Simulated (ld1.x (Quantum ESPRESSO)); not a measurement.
# A TM potential for ruthenium, from input to tests

Do these settings give a usable potential? It is generated, then checked for transferability, scattering, ghosts and hardness.

Program: ld1.x (Quantum ESPRESSO) 7.5. Reference atom: PBE, scalar-relativistic, spherical and spin-unpolarised. All values are calculated.

## Step 1: The atom and the settings

The settings as typed:

* element: ruthenium (Ru, Z = 44)
* type: norm-conserving Troullier–Martins (Kleinman–Bylander form)
* frozen core: [Kr]
* valence charge: 8
* reference configuration: 4d7 5s0.5 5p0 (charge +0.5)
* partial waves: 5s (bound): rc 2.05 bohr; 5p (bound, empty): rc 2.65 bohr; 4f channel at -0.1 Ry: rc 2.00 bohr; 4d (bound): rc 1.30 bohr
* local potential: the d channel
* core correction: Bessel-smoothed model core inside 0.85 bohr

An earlier all-electron run gives the scale for the radii.

All-electron outer shells of the reference configuration (PBE, scalar-relativistic, ld1.x):

| shell | level (eV) | outermost node (bohr) | outermost maximum (bohr) |
| --- | --- | --- | --- |
| 4s | -79.90 | 0.48 | 0.92 |
| 4p | -49.97 | 0.49 | 0.98 |
| 4d | -8.72 | 0.48 | 1.21 |
| 5s | -7.26 | 1.23 | 2.66 |
| 5p | -3.38 | 1.40 | 3.55 |

## Step 2: Generation

Contents of Ru.in:

```
 &input
   title='Ru', zed=44., rel=1, dft='PBE', iswitch=3,
   config='[Kr] 4d7 4f-2 5s0.5 5p0',
   nld=4, rlderiv=2.90, eminld=-3.0, emaxld=5.0, deld=0.02
 /
 &inputp
   pseudotype=2, tm=.true., lloc=2,
   nlcc=.true., new_core_ps=.true., rcore=0.85,
   file_pseudopw='Ru.UPF', file_wfcaegen='ae.wfc', file_wfcncgen='nc.wfc', file_beta='beta', file_chi='chi'
 /
4
5S  1  0   0.50   0.00  2.05  2.05  0.0
5P  2  1   0.00   0.00  2.65  2.65  0.0
4F  4  3  -2.00  -0.10  2.00  2.00  0.0
4D  3  2   7.00   0.00  1.30  1.30  0.0
 &test
   configts(1)='4d7 5s0.5 5p0'
 /
```

On the command line:

```console
ld1.x < Ru.in > Ru.out
```

The output, Ru.out (without the banner and most projector matrices):

```text
     Program LD1 v.7.5
     --------------------------- All-electron run ----------------------------

     Ru
     scalar relativistic calculation

     atomic number is 44.00
     dft =PBE   lsd =0 sic =0 latt =0  beta=0.20 tr2=1.0E-14
     Exchange-correlation= PBE
                           (   1   4   3   4   0   0   0)
     mesh =1233 r(mesh) = 101.06970 a.u. xmin = -7.00 dx = 0.01250
     1 Ry =  13.60569312 eV, c = 137.03599908

     n l     nl                  e(Ry)          e(Ha)          e(eV)
     1 0     1S 1( 2.00)     -1612.6433      -806.3216    -21941.1293
     2 0     2S 1( 2.00)      -232.0818      -116.0409     -3157.6343
     2 1     2P 1( 6.00)      -207.8781      -103.9391     -2828.3263
     3 0     3S 1( 2.00)       -41.0807       -20.5403      -558.9313
     3 1     3P 1( 6.00)       -33.1265       -16.5633      -450.7097
     4 0     4S 1( 2.00)        -5.8727        -2.9364       -79.9026
     4 1     4P 1( 6.00)        -3.6724        -1.8362       -49.9661
     3 2     3D 1(10.00)       -20.3296       -10.1648      -276.5983
     4 2     4D 1( 7.00)        -0.6409        -0.3204        -8.7197
     5 0     5S 1( 0.50)        -0.5334        -0.2667        -7.2568
     5 1     5P 1( 0.00)        -0.2481        -0.1241        -3.3762

     final scf error:  7.1E-15 reached in  29 iterations

     Etot =   -9061.300168 Ry,   -4530.650084 Ha, -123285.269375 eV

     Ekin =    9370.308346 Ry,    4685.154173 Ha,  127489.539819 eV
     Encl =  -21847.815930 Ry,  -10923.907965 Ha, -297254.678947 eV
     Eh   =    3682.814791 Ry,    1841.407396 Ha,   50107.247876 eV
     Exc  =    -266.607375 Ry,    -133.303687 Ha,   -3627.378122 eV

     normalization and overlap integrals

     s(1S/1S) =  1.000000  <r> =   0.0334  <r2> =    0.0015  r(max) =   0.0216
     s(2S/2S) =  1.000000  <r> =   0.1457  <r2> =    0.0250  r(max) =   0.1229
     s(2P/2P) =  1.000000  <r> =   0.1270  <r2> =    0.0197  r(max) =   0.0981
     s(3S/3S) =  1.000000  <r> =   0.4027  <r2> =    0.1856  r(max) =   0.3600
     s(3P/3P) =  1.000000  <r> =   0.4030  <r2> =    0.1888  r(max) =   0.3555
     s(4S/4S) =  1.000000  <r> =   1.0193  <r2> =    1.1781  r(max) =   0.9193
     s(4P/4P) =  1.000000  <r> =   1.1290  <r2> =    1.4629  r(max) =   0.9785
     s(3D/3D) =  1.000000  <r> =   0.3841  <r2> =    0.1767  r(max) =   0.3022
     s(4D/4D) =  1.000000  <r> =   1.6717  <r2> =    3.4660  r(max) =   1.2102
     s(5S/5S) =  1.000000  <r> =   3.2071  <r2> =   11.7899  r(max) =   2.6600
     s(5P/5P) =  1.000000  <r> =   4.4150  <r2> =   22.6056  r(max) =   3.5460

     ------------------------ End of All-electron run ------------------------

     --------------------- Generating NC pseudopotential ---------------------

      Generating local pot.: lloc=2, matching radius rcloc =   1.3000

      Computing core charge for nlcc:

       r > 0.85 : true rho core
      Core charge pseudized with two Bessel functions
      Integrated core pseudo-charge :  12.33

      Wfc   5S  rcut= 2.046  Using Troullier-Martins method

      Wfc   5P  rcut= 2.627  Using Troullier-Martins method

      Wfc   4F  rcut= 1.995  Using Troullier-Martins method

     ------------------- End of pseudopotential generation -------------------

     [... the all-electron block is printed once more ...]


     Computing logarithmic derivative in   2.88516
     Computing logarithmic derivative in   2.88516
     Computing the partial wave expansion
     R is outside the sphere for l=    0 j= 0.00
     R is outside the sphere for l=    1 j= 0.00
       no projector for channel:   2
     R is outside the sphere for l=    3 j= 0.00

     ---------------------- Testing the pseudopotential ----------------------

     Ru
     scalar relativistic calculation

     atomic number is 44.00   valence charge is  8.00
     dft =PBE   lsd =0 sic =0 latt =0  beta=0.20 tr2=1.0E-14
     mesh =1233 r(mesh) = 101.06970 xmin = -7.00 dx = 0.01250

     n l     nl             e AE (Ry)        e PS (Ry)    De AE-PS (Ry)
     3 2     4D   1( 7.00)       -0.64088       -0.64087       -0.00002
     1 0     5S   1( 0.50)       -0.53337       -0.53336       -0.00000
     2 1     5P   1( 0.00)       -0.24815       -0.24815       -0.00000

     eps = 4.1E-15  iter =  8

     Etot =   -9061.300168 Ry,   -4530.650084 Ha, -123285.269375 eV
     Etotps =   -54.625130 Ry,     -27.312565 Ha,    -743.212751 eV

     Ekin =      34.032497 Ry,      17.016248 Ha,     463.035710 eV
     Encl =     -87.002127 Ry,     -43.501064 Ha,   -1183.724245 eV
     Ehrt =      29.225404 Ry,      14.612702 Ha,     397.631883 eV
     Ecxc =     -31.141824 Ry,     -15.570912 Ha,    -423.706095 eV
     (Ecc =     -21.535960 Ry,     -10.767980 Ha,    -293.011661 eV)
     Epseu=       0.260920 Ry,       0.130460 Ha,       3.549996 eV

     ---------------------- End of pseudopotential test ----------------------
```

It took 2.3 s on 1 thread of Neoverse-V1, shared host. This counts the later configuration tests of the new file too.

Partial waves on a coarse radial grid (AE all-electron, PS pseudo):

```csv
r (bohr),5s AE,5s PS
0.132,-0.0816,0.0314
0.265,0.1674,0.0616
0.398,0.1020,0.0891
0.530,-0.0958,0.1126
0.663,-0.2414,0.1324
0.795,-0.2861,0.1490
0.928,-0.2467,0.1645
1.060,-0.1553,0.1816
1.193,-0.0385,0.2039
1.325,0.0824,0.2346
1.458,0.1977,0.2769
1.590,0.2994,0.3311
1.723,0.3867,0.3947
1.855,0.4578,0.4586
1.988,0.5146,0.5146
2.120,0.5574,0.5574
2.252,0.5884,0.5884
2.385,0.6090,0.6090
2.518,0.6207,0.6207
2.650,0.6247,0.6247
2.782,0.6224,0.6224
2.915,0.6148,0.6148
3.048,0.6030,0.6030
3.180,0.5879,0.5879
3.312,0.5702,0.5702
3.445,0.5504,0.5504
```

[end of part 1 of 2]
